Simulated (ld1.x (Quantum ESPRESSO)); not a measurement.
**A TM potential for Cl, from input to tests**

Aim: build the potential from the settings below, then test how well it stands in for the atom: other configurations, scattering, ghost states and the plane-wave cutoff that it needs.

Method: ld1.x (Quantum ESPRESSO) 7.5, PBEsol, scalar-relativistic.

**1. Starting point**

Typed settings, in words:

| Quantity | Value |
| --- | --- |
| element | chlorine (Cl, Z = 17) |
| type | norm-conserving Troullier–Martins (Kleinman–Bylander form) |
| frozen core | [Ne] |
| valence charge | 7 |
| reference configuration | 3s2 3p3 (charge +2) |
| partial waves | 3p (bound): rc 1.30 bohr; 3d channel at 0.05 Ry: rc 1.25 bohr; 3s (bound): rc 1.05 bohr |
| local potential | the s channel |
| core correction | not asked for |

The nodes and maxima of the atom's own shells, from an earlier all-electron run, set the scale for the radii.

All-electron outer shells of the reference configuration (PBEsol, scalar-relativistic, ld1.x):

```tsv
shell	level (eV)	outermost node (bohr)	outermost maximum (bohr)
3s	-44.82	0.55	1.24
3p	-31.63	0.53	1.36
3d	-13.91	–	1.66
4f	-3.79	–	6.31
```

**2. The generation run**

Input file Cl.in:

```
 &input
   title='Cl', zed=17., rel=1, dft='PBESOL', iswitch=3,
   config='[Ne] 3s2 3p3 3d-2',
   nld=3, rlderiv=1.40, eminld=-5.0, emaxld=5.0, deld=0.02
 /
 &inputp
   pseudotype=2, tm=.true., lloc=0,
   nlcc=.false.,
   file_pseudopw='Cl.UPF', file_wfcaegen='ae.wfc', file_wfcncgen='nc.wfc', file_beta='beta', file_chi='chi'
 /
3
3P  2  1   3.00   0.00  1.30  1.30  0.0
3D  3  2  -2.00   0.05  1.25  1.25  0.0
3S  1  0   2.00   0.00  1.05  1.05  0.0
 &test
   configts(1)='3s2 3p3'
 /
```

Launch:

```console
$ ld1.x < Cl.in > Cl.out
```

The output, Cl.out (without the banner and most projector matrices):

```text
     Program LD1 v.7.5
     --------------------------- All-electron run ----------------------------

     Cl
     scalar relativistic calculation

     atomic number is 17.00
     dft =PBESOL   lsd =0 sic =0 latt =0  beta=0.20 tr2=1.0E-14
     Exchange-correlation= PBESOL
                           (   1   4  10   8   0   0   0)
     mesh =1157 r(mesh) = 101.16842 a.u. xmin = -7.00 dx = 0.01250
     1 Ry =  13.60569312 eV, c = 137.03599908

     n l     nl                  e(Ry)          e(Ha)          e(eV)
     1 0     1S 1( 2.00)      -203.9940      -101.9970     -2775.4801
     2 0     2S 1( 2.00)       -20.5829       -10.2915      -280.0448
     2 1     2P 1( 6.00)       -16.1229        -8.0614      -219.3630
     3 0     3S 1( 2.00)        -3.2945        -1.6472       -44.8239
     3 1     3P 1( 3.00)        -2.3250        -1.1625       -31.6327

     final scf error:  3.0E-15 reached in  21 iterations

     Etot =    -918.598883 Ry,    -459.299442 Ha,  -12498.174506 eV

     Ekin =     922.692765 Ry,     461.346383 Ha,   12553.874611 eV
     Encl =   -2163.524515 Ry,   -1081.762257 Ha,  -29436.250615 eV
     Eh   =     375.382492 Ry,     187.691246 Ha,    5107.338984 eV
     Exc  =     -53.149625 Ry,     -26.574812 Ha,    -723.137487 eV

     normalization and overlap integrals

     s(1S/1S) =  1.000000  <r> =   0.0911  <r2> =    0.0112  r(max) =   0.0596
     s(2S/2S) =  1.000000  <r> =   0.4443  <r2> =    0.2346  r(max) =   0.3603
     s(2P/2P) =  1.000000  <r> =   0.4066  <r2> =    0.2059  r(max) =   0.3025
     s(3S/3S) =  1.000000  <r> =   1.4427  <r2> =    2.3914  r(max) =   1.2421
     s(3P/3P) =  1.000000  <r> =   1.6013  <r2> =    2.9926  r(max) =   1.3557

     ------------------------ End of All-electron run ------------------------

     --------------------- Generating NC pseudopotential ---------------------

      Generating local pot.: lloc=0, matching radius rcloc =   1.0500

      Wfc   3P  rcut= 1.306  Using Troullier-Martins method

      Wfc   3D  rcut= 1.242  Using Troullier-Martins method

     ------------------- End of pseudopotential generation -------------------

     [... the all-electron block is printed once more ...]


     Computing logarithmic derivative in   1.39872
     Computing logarithmic derivative in   1.39872
     Computing the partial wave expansion
       no projector for channel:   0
     R is outside the sphere for l=    1 j= 0.00
     R is outside the sphere for l=    2 j= 0.00

     ---------------------- Testing the pseudopotential ----------------------

     Cl
     scalar relativistic calculation

     atomic number is 17.00   valence charge is  7.00
     dft =PBESOL   lsd =0 sic =0 latt =0  beta=0.20 tr2=1.0E-14
     mesh =1157 r(mesh) = 101.16842 xmin = -7.00 dx = 0.01250

     n l     nl             e AE (Ry)        e PS (Ry)    De AE-PS (Ry)
     1 0     3S   1( 2.00)       -3.29449       -3.29450        0.00000
     2 1     3P   1( 3.00)       -2.32496       -2.32496        0.00000

     eps = 8.6E-15  iter = 75

     Etot =    -918.598883 Ry,    -459.299442 Ha,  -12498.174506 eV
     Etotps =   -26.936722 Ry,     -13.468361 Ha,    -366.492770 eV

     Ekin =       8.937700 Ry,       4.468850 Ha,     121.603604 eV
     Encl =     -45.222801 Ry,     -22.611400 Ha,    -615.287549 eV
     Ehrt =      14.577065 Ry,       7.288533 Ha,     198.331078 eV
     Ecxc =      -4.010837 Ry,      -2.005419 Ha,     -54.570223 eV
     Epseu=      -1.217849 Ry,      -0.608925 Ha,     -16.569680 eV

     ---------------------- End of pseudopotential test ----------------------
```

Wall time 3 s (1 thread of Neoverse-V2, shared host). This counts the later configuration tests of the new file too.

All-electron and pseudo partial waves u(r) = r·R(r), from the program's wave files:

```tsv
r (bohr)	3s AE	3s PS
0.065	0.2260	0.0430
0.130	-0.0437	0.0855
0.195	-0.3066	0.1273
0.260	-0.4445	0.1681
0.325	-0.4586	0.2078
0.390	-0.3816	0.2472
0.455	-0.2482	0.2874
0.520	-0.0863	0.3305
0.585	0.0837	0.3789
0.650	0.2483	0.4354
0.715	0.3990	0.5015
0.780	0.5313	0.5770
0.845	0.6434	0.6581
0.910	0.7350	0.7377
0.975	0.8067	0.8068
1.040	0.8597	0.8597
1.105	0.8958	0.8958
1.170	0.9169	0.9169
1.235	0.9249	0.9249
1.300	0.9220	0.9220
1.365	0.9099	0.9099
1.430	0.8903	0.8903
1.495	0.8647	0.8647
1.560	0.8344	0.8344
1.625	0.8007	0.8007
1.690	0.7645	0.7645
```

**3. Configuration tests**

Input file Cl.test.in:

```
 &input
   title='Cl', zed=17., rel=1, dft='PBESOL', iswitch=2,
   config='[Ne] 3s2 3p3 3d-2'
 /
 &test
   file_pseudo='Cl.UPF', nconf=8,
   configts(1)='3s2 3p3',
   configts(2)='3s2 3p5',
   configts(3)='3s2 3p4',
   configts(4)='3s2 3p2',
   configts(5)='3s2 3p4.5',
   configts(6)='3s2 3p5.3',
   configts(7)='3s1 3p6',
   configts(8)='3s1 3p5'
 /
```

Launch:

```console
$ ld1.x < Cl.test.in > Cl.test.out
```

Cl.test.out, the pseudopotential blocks, each with the warnings that came before it:

```text
     ---------------------- Testing the pseudopotential ----------------------

     Cl
     scalar relativistic calculation

     atomic number is 17.00   valence charge is  7.00
     dft =PBESOL   lsd =0 sic =0 latt =0  beta=0.20 tr2=1.0E-14
     mesh =1157 r(mesh) = 101.16842 xmin = -7.00 dx = 0.01250

     n l     nl             e AE (Ry)        e PS (Ry)    De AE-PS (Ry)
     1 0     3S   1( 2.00)       -3.29449       -3.29450        0.00000
     2 1     3P   1( 3.00)       -2.32496       -2.32496        0.00000

     eps = 5.1E-15  iter =164

     Etot =    -918.598883 Ry,    -459.299442 Ha,  -12498.174506 eV
     Etotps =   -26.936722 Ry,     -13.468361 Ha,    -366.492770 eV

     Ekin =       8.937700 Ry,       4.468850 Ha,     121.603604 eV
     Encl =     -45.222801 Ry,     -22.611400 Ha,    -615.287549 eV
     Ehrt =      14.577065 Ry,       7.288533 Ha,     198.331078 eV
     Ecxc =      -4.010837 Ry,      -2.005419 Ha,     -54.570223 eV
     Epseu=      -1.217849 Ry,      -0.608925 Ha,     -16.569680 eV

     ---------------------- End of pseudopotential test ----------------------

     ---------------------- Testing the pseudopotential ----------------------

     Cl
     scalar relativistic calculation

     atomic number is 17.00   valence charge is  7.00
     dft =PBESOL   lsd =0 sic =0 latt =0  beta=0.20 tr2=1.0E-14
     mesh =1157 r(mesh) = 101.16842 xmin = -7.00 dx = 0.01250

     n l     nl             e AE (Ry)        e PS (Ry)    De AE-PS (Ry)
     1 0     3S   1( 2.00)       -1.51541       -1.51662        0.00122
     2 1     3P   1( 5.00)       -0.62925       -0.63060        0.00135

     eps = 9.2E-15  iter = 25

     Etot =    -921.482478 Ry,    -460.741239 Ha,  -12537.407812 eV
     Etotps =   -29.822991 Ry,     -14.911496 Ha,    -405.762467 eV
     dEtot_ae =      -2.883595 Ry
     dEtot_ps =      -2.886269 Ry,   Delta E=       0.002675 Ry

     Ekin =      10.801122 Ry,       5.400561 Ha,     146.956749 eV
     Encl =     -58.938134 Ry,     -29.469067 Ha,    -801.894168 eV
     Ehrt =      25.302881 Ry,      12.651441 Ha,     344.263237 eV
     Ecxc =      -5.507171 Ry,      -2.753585 Ha,     -74.928875 eV
     Epseu=      -1.481689 Ry,      -0.740845 Ha,     -20.159410 eV

     ---------------------- End of pseudopotential test ----------------------

     ---------------------- Testing the pseudopotential ----------------------

     Cl
     scalar relativistic calculation

     atomic number is 17.00   valence charge is  7.00
     dft =PBESOL   lsd =0 sic =0 latt =0  beta=0.20 tr2=1.0E-14
     mesh =1157 r(mesh) = 101.16842 xmin = -7.00 dx = 0.01250

     n l     nl             e AE (Ry)        e PS (Ry)    De AE-PS (Ry)
     1 0     3S   1( 2.00)       -2.35258       -2.35391        0.00134
     2 1     3P   1( 4.00)       -1.42444       -1.42593        0.00149

     eps = 9.5E-15  iter = 27

     Etot =    -920.465589 Ry,    -460.232794 Ha,  -12523.572332 eV
     Etotps =   -28.804495 Ry,     -14.402248 Ha,    -391.905126 eV
     dEtot_ae =      -1.866706 Ry
     dEtot_ps =      -1.867774 Ry,   Delta E=       0.001068 Ry

     Ekin =      10.085318 Ry,       5.042659 Ha,     137.217746 eV
     Encl =     -52.534559 Ry,     -26.267280 Ha,    -714.769094 eV
     Ehrt =      19.842247 Ry,       9.921123 Ha,     269.967519 eV
     Ecxc =      -4.806873 Ry,      -2.403437 Ha,     -65.400844 eV
     Epseu=      -1.390628 Ry,      -0.695314 Ha,     -18.920453 eV

     ---------------------- End of pseudopotential test ----------------------

     Warning: convergence not achieved
     ---------------------- Testing the pseudopotential ----------------------

     Cl
     scalar relativistic calculation

     atomic number is 17.00   valence charge is  7.00
     dft =PBESOL   lsd =0 sic =0 latt =0  beta=0.20 tr2=1.0E-14
     mesh =1157 r(mesh) = 101.16842 xmin = -7.00 dx = 0.01250

     n l     nl             e AE (Ry)        e PS (Ry)    De AE-PS (Ry)
     1 0     3S   1( 2.00)       -4.32060       -4.31705       -0.00354
     2 1     3P   1( 2.00)       -3.31202       -3.30792       -0.00410

     eps = 2.2E-13  iter =201

     Etot =    -915.787193 Ry,    -457.893597 Ha,  -12459.919519 eV
     Etotps =   -24.126620 Ry,     -12.063310 Ha,    -328.259384 eV
     dEtot_ae =       2.811690 Ry
     dEtot_ps =       2.810102 Ry,   Delta E=       0.001588 Ry

     Ekin =       7.354896 Ry,       3.677448 Ha,     100.068455 eV
     Encl =     -37.199348 Ry,     -18.599674 Ha,    -506.122907 eV
     Ehrt =       9.819955 Ry,       4.909977 Ha,     133.607294 eV
     Ecxc =      -3.158453 Ry,      -1.579227 Ha,     -42.972948 eV
     Epseu=      -0.943670 Ry,      -0.471835 Ha,     -12.839278 eV

     ---------------------- End of pseudopotential test ----------------------

     Warning: convergence not achieved
     ---------------------- Testing the pseudopotential ----------------------

     Cl
     scalar relativistic calculation

     atomic number is 17.00   valence charge is  7.00
     dft =PBESOL   lsd =0 sic =0 latt =0  beta=0.20 tr2=1.0E-14
     mesh =1157 r(mesh) = 101.16842 xmin = -7.00 dx = 0.01250

     n l     nl             e AE (Ry)        e PS (Ry)    De AE-PS (Ry)
     1 0     3S   1( 2.00)       -1.91910       -1.92051        0.00141
     2 1     3P   1( 4.50)       -1.01205       -1.01362        0.00157

     eps = 1.3E-13  iter =201

     Etot =    -921.073510 Ry,    -460.536755 Ha,  -12531.843527 eV
     Etotps =   -29.413250 Ry,     -14.706625 Ha,    -400.187656 eV
     dEtot_ae =      -2.474627 Ry
     dEtot_ps =      -2.476528 Ry,   Delta E=       0.001901 Ry

     Ekin =      10.497080 Ry,       5.248540 Ha,     142.820051 eV
     Encl =     -55.866232 Ry,     -27.933116 Ha,    -760.098814 eV
     Ehrt =      22.573150 Ry,      11.286575 Ha,     307.123351 eV
     Ecxc =      -5.172004 Ry,      -2.586002 Ha,     -70.368697 eV
     Epseu=      -1.445244 Ry,      -0.722622 Ha,     -19.663546 eV

     ---------------------- End of pseudopotential test ----------------------

     ---------------------- Testing the pseudopotential ----------------------

     Cl
     scalar relativistic calculation

     atomic number is 17.00   valence charge is  7.00
     dft =PBESOL   lsd =0 sic =0 latt =0  beta=0.20 tr2=1.0E-14
     mesh =1157 r(mesh) = 101.16842 xmin = -7.00 dx = 0.01250

     n l     nl             e AE (Ry)        e PS (Ry)    De AE-PS (Ry)
     1 0     3S   1( 2.00)       -1.28992       -1.29092        0.00100
     2 1     3P   1( 5.30)       -0.41595       -0.41706        0.00111

     eps = 5.9E-15  iter = 60

     Etot =    -921.638910 Ry,    -460.819455 Ha,  -12539.536175 eV
     Etotps =   -29.979809 Ry,     -14.989905 Ha,    -407.896087 eV
     dEtot_ae =      -3.040027 Ry
     dEtot_ps =      -3.043088 Ry,   Delta E=       0.003061 Ry

     Ekin =      10.931796 Ry,       5.465898 Ha,     148.734665 eV
     Encl =     -60.636202 Ry,     -30.318101 Ha,    -824.997553 eV
     Ehrt =      26.910692 Ry,      13.455346 Ha,     366.138612 eV
     Ecxc =      -5.690390 Ry,      -2.845195 Ha,     -77.421695 eV
     Epseu=      -1.495706 Ry,      -0.747853 Ha,     -20.350115 eV

     ---------------------- End of pseudopotential test ----------------------

     Warning: convergence not achieved
     ---------------------- Testing the pseudopotential ----------------------

     Cl
     scalar relativistic calculation

     atomic number is 17.00   valence charge is  7.00
     dft =PBESOL   lsd =0 sic =0 latt =0  beta=0.20 tr2=1.0E-14
     mesh =1157 r(mesh) = 101.16842 xmin = -7.00 dx = 0.01250

     n l     nl             e AE (Ry)        e PS (Ry)    De AE-PS (Ry)
     1 0     3S   1( 1.00)       -1.56365       -1.56345       -0.00020
     2 1     3P   1( 6.00)       -0.66919       -0.67044        0.00125

     eps = 1.0E-12  iter =201

     Etot =    -920.592127 Ry,    -460.296064 Ha,  -12525.293977 eV
     Etotps =   -28.933377 Ry,     -14.466688 Ha,    -393.658646 eV
     dEtot_ae =      -1.993244 Ry
     dEtot_ps =      -1.996655 Ry,   Delta E=       0.003411 Ry

     Ekin =      11.786171 Ry,       5.893085 Ha,     160.359021 eV
     Encl =     -58.422155 Ry,     -29.211078 Ha,    -794.873914 eV
     Ehrt =      24.993720 Ry,      12.496860 Ha,     340.056878 eV
     Ecxc =      -5.443897 Ry,      -2.721948 Ha,     -74.067987 eV
     Epseu=      -1.847215 Ry,      -0.923608 Ha,     -25.132643 eV

     ---------------------- End of pseudopotential test ----------------------

     ---------------------- Testing the pseudopotential ----------------------

     Cl
     scalar relativistic calculation

     atomic number is 17.00   valence charge is  7.00
     dft =PBESOL   lsd =0 sic =0 latt =0  beta=0.20 tr2=1.0E-14
     mesh =1157 r(mesh) = 101.16842 xmin = -7.00 dx = 0.01250

     n l     nl             e AE (Ry)        e PS (Ry)    De AE-PS (Ry)
     1 0     3S   1( 1.00)       -2.39960       -2.39948       -0.00013
     2 1     3P   1( 5.00)       -1.46547       -1.46696        0.00148

     eps = 9.9E-15  iter =171

     Etot =    -919.534429 Ry,    -459.767215 Ha,  -12510.903260 eV
     Etotps =   -27.874145 Ry,     -13.937072 Ha,    -379.247057 eV
     dEtot_ae =      -0.935546 Ry
     dEtot_ps =      -0.937423 Ry,   Delta E=       0.001877 Ry

     Ekin =      11.131546 Ry,       5.565773 Ha,     151.452394 eV
     Encl =     -52.042674 Ry,     -26.021337 Ha,    -708.076647 eV
     Ehrt =      19.569814 Ry,       9.784907 Ha,     266.260877 eV
     Ecxc =      -4.744257 Ry,      -2.372128 Ha,     -64.548902 eV
     Epseu=      -1.788573 Ry,      -0.894287 Ha,     -24.334779 eV

     ---------------------- End of pseudopotential test ----------------------
```

The tests as a table, with energies relative to 3s2 3p3. A star marks tests that logged a warning. The frozen-core shift comes from a second all-electron run, not shown, with the core orbitals held at their reference shape; it is that run's ΔE less the relaxed one.

| valence configuration | charge | ΔE all-electron (eV) | error AE − PS (meV) | frozen-core shift (meV) |
| --- | --- | --- | --- | --- |
| 3s2 3p5 | 0 | -39.233 | +36 | +6.2 |
| 3s2 3p4 | +1 | -25.398 | +15 | +2.4 |
| 3s2 3p2 * | +3 | 38.255 | +22 | +9.5 |
| 3s2 3p4.5 * | +0.5 | -33.669 | +26 | +4.5 |
| 3s2 3p5.3 | -0.3 | -41.362 | +42 | +6.8 |
| 3s1 3p6 * | 0 | -27.119 | +46 | +4.7 |
| 3s1 3p5 | +1 | -12.729 | +26 | +1.6 |

**4. Does it scatter like the atom?**

Taken from the files of the generation run. The phase is arctan(r·u′/u) with u = r·R, unwrapped, with energies in Ry. A pole is an energy at which the radial function vanishes at the test radius. The pseudo phase is shifted by a multiple of π to meet the all-electron one at the reference energy. Levels narrower than the energy grid can be missing from the poles. The last column is the largest difference on the grid between −1 and +1 Ry.

```tsv
channel	radius (bohr)	reference (Ry)	poles AE	poles PS	window around the reference with phases within 0.05 rad (Ry)	largest difference near zero (rad)
s	1.40	-3.29	3.00	2.29	below 3.9	0.019
p	1.40	-2.32	4.11	3.56	the whole range	0.014
d	1.40	0.05	4.27	4.42	the whole range	0.002
```

Phases (rad) along the scan:

```tsv
E (Ry)	s AE	s PS	p AE	p PS
-5.00	0.655	0.649	0.989	0.983
-4.48	0.416	0.410	0.900	0.895
-3.96	0.078	0.076	0.775	0.770
-3.44	-0.317	-0.317	0.592	0.588
-2.92	-0.668	-0.668	0.321	0.319
-2.40	-0.922	-0.925	-0.046	-0.046
-1.88	-1.095	-1.101	-0.441	-0.442
-1.36	-1.215	-1.223	-0.766	-0.770
-0.84	-1.301	-1.311	-0.992	-0.999
-0.32	-1.365	-1.378	-1.146	-1.155
0.20	-1.415	-1.430	-1.253	-1.264
0.72	-1.455	-1.473	-1.331	-1.344
1.24	-1.488	-1.509	-1.391	-1.405
1.76	-1.517	-1.541	-1.437	-1.454
2.28	-1.541	-1.570	-1.476	-1.494
2.80	-1.563	-1.597	-1.507	-1.528
3.32	-1.583	-1.623	-1.535	-1.558
3.84	-1.601	-1.650	-1.559	-1.585
4.36	-1.618	-1.677	-1.581	-1.610
4.88	-1.635	-1.707	-1.601	-1.635
```

**5. Cutoff and ghost test in a Bessel basis**

A separate test, outside the generator: the pseudo-atom's Hamiltonian at the reference potential is diagonalised in spherical Bessel functions j_l(qr) that vanish at 20 bohr, with q² up to the cutoff.

All-electron valence levels (Ry): 3p -2.3250, 3s -3.2945. The lowest levels of each channel (Ry) by cutoff; the last column sums, over occupied levels, occupation times the distance from the level at 400 Ry. A positive value at high cutoff is not a bound level.

```tsv
cutoff (Ry)	p #1	d #1	s #1	f #1	Σ f·Δε (mRy)
8	-2.2280	-0.7949	-3.0659	-0.2775	748.2
15	-2.3211	-0.8714	-3.1942	-0.2779	212.1
30	-2.3236	-0.9447	-3.2524	-0.2779	88.2
45	-2.3248	-0.9863	-3.2662	-0.2779	57.2
60	-2.3248	-1.0098	-3.2853	-0.2779	18.8
70	-2.3249	-1.0166	-3.2897	-0.2779	9.8
90	-2.3249	-1.0208	-3.2906	-0.2779	7.9
140	-2.3250	-1.0214	-3.2938	-0.2779	1.4
160	-2.3250	-1.0214	-3.2940	-0.2779	0.9
200	-2.3250	-1.0214	-3.2942	-0.2779	0.6
400	-2.3250	-1.0214	-3.2945	-0.2779	0.0
```

The sum stays within 10 mRy from 70 Ry and within 1 mRy from 160 Ry. The sum leaves out empty levels, which can need more. Ghost test: no level below the all-electron spectrum of its channel (p, d, s, f tested).

**6. Summary of results**

| quantity | value |
| --- | --- |
| cutoffs for 10 and 1 mRy, occupied levels | 70 Ry and 160 Ry |
| bound ghosts | none found |
| largest test error (AE − PS) | +46 meV, for 3s1 3p6 (one of 3 tests with a warning) |
| largest phase difference near zero energy, channels read | 0.019 rad |

What this shows: By total energies transferability is fair: the largest error is 46 meV on 27.1 eV, for 3s1 3p6. Freezing the core alone would shift it much less, so the error comes from the pseudisation. It counts as of middling hardness, with 70 Ry needed at the looser tolerance. The slowest occupied level is 3s: taken alone it needs 140 Ry to come within 1 mRy, against 35 Ry for 3p. It is free of bound ghosts as far as tested. Near zero energy the phases of the channels with partial waves agree within 0.019 rad.
